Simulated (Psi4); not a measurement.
# B3LYP/def2-TZVPD (core potential, sweep point 6) run of AgCl (silver chloride)

Aim: the vertical electron affinity of AgCl (silver chloride) at B3LYP/def2-TZVPD (core potential, sweep point 6), from 2 runs. 

The results are computed with Psi4 1.11.

4 further runs of the same task are left out: 4 set aside as unsound or not needed.

### 1 The molecule

AgCl has 2 atoms, charge 0, and is taken as a singlet. As SMILES, `[Cl][Ag]`. The coordinates come from a PBE0-D4/def2-TZVP relaxation.

Bond lengths: Cl1–Ag2 2.286 Å.

### 2 A single-point energy at B3LYP/def2-TZVPD (core potential, sweep point 6)

run.py reads:

```python
import psi4

psi4.set_memory(1600000000)
psi4.set_num_threads(1)
psi4.core.set_output_file('output.dat', False)

molecule = psi4.geometry("""
0 1
Cl     0.987600    -0.377500     0.491000
Ag    -0.958100     0.317400    -0.487000
symmetry c1
""")

psi4.set_options({
    'puream': True,
    'scf_type': 'pk',
    'dft_radial_points': 99,
    'dft_spherical_points': 590,
})

E, wfn = psi4.energy('b3lyp/def2-TZVPD', molecule=molecule, return_wfn=True)
print('E =', round(E, 9))
for k, v in sorted(psi4.core.scalar_variables().items()):
    print(f'{k:45s} {v:18.10f}')
```

The run is started by

```sh
python run.py
```

output.dat (excerpt; [...] marks lines left out):

```text
[...]
    !!!  WARNING: ECP capability is in beta. Please check occupations closely.  !!!
[...]
  Running in c1 symmetry.
[...]
  Nuclear repulsion =   74.774855593953035
[...]
  Multiplicity = 1
[...]
  Nalpha       = 18
  Nbeta        = 18
[...]
    Number of basis functions: 86
[...]
   @RKS iter   1:  -607.19210290546835   -2.89505e-01   5.64558e-03 ADIIS/DIIS
[...]
   @RKS iter   9:  -607.30387162082593   -5.19670e-08   6.98712e-07 DIIS
[...]
    Orbital Energies [Eh]
    ---------------------
    Doubly Occupied:
       1A   -101.471617     2A     -9.402802     3A     -7.162207
       4A     -7.156906     5A     -7.156906     6A     -3.774611
       7A     -2.371284     8A     -2.366083     9A     -2.366083
      10A     -0.755430    11A     -0.400710    12A     -0.381235
      13A     -0.381235    14A     -0.367362    15A     -0.367362
      16A     -0.291210    17A     -0.272197    18A     -0.272197
[...]
  @RKS Final Energy:  -607.30387162082593
   => Energetics <=
    Nuclear Repulsion Energy =             74.7748555939530348
    One-Electron Energy =               -1046.3941732701268847
    Two-Electron Energy =                 398.6428138643497050
    DFT Exchange-Correlation Energy =     -34.3273678090017142
    Empirical Dispersion Energy =           0.0000000000000000
    VV10 Nonlocal Energy =                  0.0000000000000000
    Total Energy =                       -607.3038716208259302
[...]
 Multipole Moments:
 ------------------------------------------------------------------------------------
     Multipole            Electronic (a.u.)      Nuclear  (a.u.)        Total (a.u.)
 ------------------------------------------------------------------------------------
 L = 1.  Multiply by 2.5417464519 to convert [e a0] to [Debye]
 Dipole X            :         -0.0000004           -0.0000000           -0.0000004
 Dipole Y            :          0.0000003            0.0000000            0.0000003
 Dipole Z            :        -37.2751154           35.1047150           -2.1704005
 Magnitude           :                                                    2.1704005
[...]
```

Standard output:

```text
E = -607.303871621
CURRENT ENERGY                                   -607.3038716208
CURRENT REFERENCE ENERGY                         -607.3038716208
DD SOLVATION ENERGY                                 0.0000000000
DFT FUNCTIONAL TOTAL ENERGY                      -607.3038716208
DFT TOTAL ENERGY                                 -607.3038716208
DFT VV10 ENERGY                                     0.0000000000
DFT XC ENERGY                                     -34.3273678090
GRID ELECTRONS ALPHA                               17.9999999879
GRID ELECTRONS BETA                                17.9999999879
GRID ELECTRONS TOTAL                               35.9999999758
NUCLEAR REPULSION ENERGY                           74.7748555940
ONE-ELECTRON ENERGY                             -1046.3941732701
PCM POLARIZATION ENERGY                             0.0000000000
PE ENERGY                                           0.0000000000
SCF ITERATION ENERGY                             -607.3038716208
SCF ITERATIONS                                      9.0000000000
SCF TOTAL ENERGY                                 -607.3038716208
TWO-ELECTRON ENERGY                               398.6428138643
XC GRID RADIAL POINTS                              99.0000000000
XC GRID SPHERICAL POINTS                          590.0000000000
XC GRID TOTAL POINTS                           110460.0000000000
```

Wall time 4.5 s (1 thread of Intel Xeon 6975P-C (Granite Rapids), shared host); peak memory 0.55 GiB.

### 3 The doublet anion, same level

agcl.py reads:

```python
import psi4

psi4.set_memory('1600 MB')
psi4.set_num_threads(1)
psi4.core.set_output_file('run.log', False)

geom = psi4.geometry("""
-1 2
Cl     0.987600    -0.377500     0.491000
Ag    -0.958100     0.317400    -0.487000
symmetry c1
""")

psi4.set_options({
    'reference': 'uks',
    'puream': True,
    'scf_type': 'pk',
    'dft_radial_points': 99,
    'dft_spherical_points': 590,
    'maxiter': 150,
})

E, wfn = psi4.energy('b3lyp/def2-TZVPD', molecule=geom, return_wfn=True)
print(f'total energy {E:.8f} hartree = {E * 27.211386:.5f} eV')
```

The run is started by

```sh
python agcl.py
```

run.log (excerpt; [...] marks lines left out):

```text
[...]
    !!!  WARNING: ECP capability is in beta. Please check occupations closely.  !!!
[...]
  Running in c1 symmetry.
[...]
  Nuclear repulsion =   74.774855593953035
[...]
  Multiplicity = 2
[...]
  Nalpha       = 19
  Nbeta        = 18
[...]
    Number of basis functions: 86
[...]
   @UKS iter   1:  -607.24168472158112   -3.39087e-01   5.70811e-03 ADIIS/DIIS
[...]
   @UKS iter   9:  -607.36008315487720   -1.73210e-07   8.33358e-07 DIIS
[...]
   @S^2 Observed:                7.514834363E-01
[...]
    Orbital Energies [Eh]
    ---------------------
    Alpha Occupied:
       1A   -101.281284     2A     -9.213397     3A     -6.971727
       4A     -6.968232     5A     -6.968232     6A     -3.537428
       7A     -2.131751     8A     -2.128759     9A     -2.128759
      10A     -0.572714    11A     -0.188101    12A     -0.153005
      13A     -0.153005    14A     -0.131904    15A     -0.131904
      16A     -0.086808    17A     -0.084731    18A     -0.084731
      19A      0.019944
    Alpha Virtual:
      20A      0.144415    21A      0.148424    22A      0.148424
      23A      0.195581    24A      0.195581    25A      0.205259
[...]
  @UKS Final Energy:  -607.36008315487720
   => Energetics <=
    Nuclear Repulsion Energy =             74.7748555939530348
    One-Electron Energy =               -1054.0739201735716506
    Two-Electron Energy =                 406.4139470881912644
    DFT Exchange-Correlation Energy =     -34.4749656634499004
    Empirical Dispersion Energy =           0.0000000000000000
    VV10 Nonlocal Energy =                  0.0000000000000000
    Total Energy =                       -607.3600831548772021
[...]
 Multipole Moments:
 ------------------------------------------------------------------------------------
     Multipole            Electronic (a.u.)      Nuclear  (a.u.)        Total (a.u.)
 ------------------------------------------------------------------------------------
 L = 1.  Multiply by 2.5417464519 to convert [e a0] to [Debye]
 Dipole X            :          0.0000024           -0.0000000            0.0000024
 Dipole Y            :         -0.0000016            0.0000000           -0.0000016
 Dipole Z            :        -35.7962603           35.1047150           -0.6915453
 Magnitude           :                                                    0.6915453
[...]
```

The script printed:

```text
total energy -607.36008315 hartree = -16527.10966 eV
```

Wall time 6 s (1 thread of Intel Xeon 6975P-C (Granite Rapids), shared host); peak memory 0.55 GiB.

### 4 Outcome

At B3LYP/def2-TZVPD (core potential, sweep point 6):

| quantity | value |
| --- | --- |
| singlet AgCl: total energy | -607.30387 Eh |
| singlet AgCl: dipole moment | 5.52 D |
| singlet AgCl: HOMO energy | -7.41 eV |
| singlet AgCl: LUMO energy | -3.63 eV |
| singlet AgCl: HOMO–LUMO gap | 3.78 eV |
| doublet anion: total energy | -607.36008 Eh |
| doublet anion: HOMO energy (highest over α and β) | 0.54 eV |
| doublet anion: LUMO energy (lowest over α and β) | 2.33 eV |
| doublet anion: ⟨S²⟩ | 0.751 |
| vertical electron affinity (to the doublet anion) | 1.530 eV |

What this shows: At fixed nuclei the extra electron is bound by 1.53 eV (35 kcal/mol). The HOMO (doublet anion) lies at positive energy, 0.54 eV; only total energies tell whether the electron is bound.
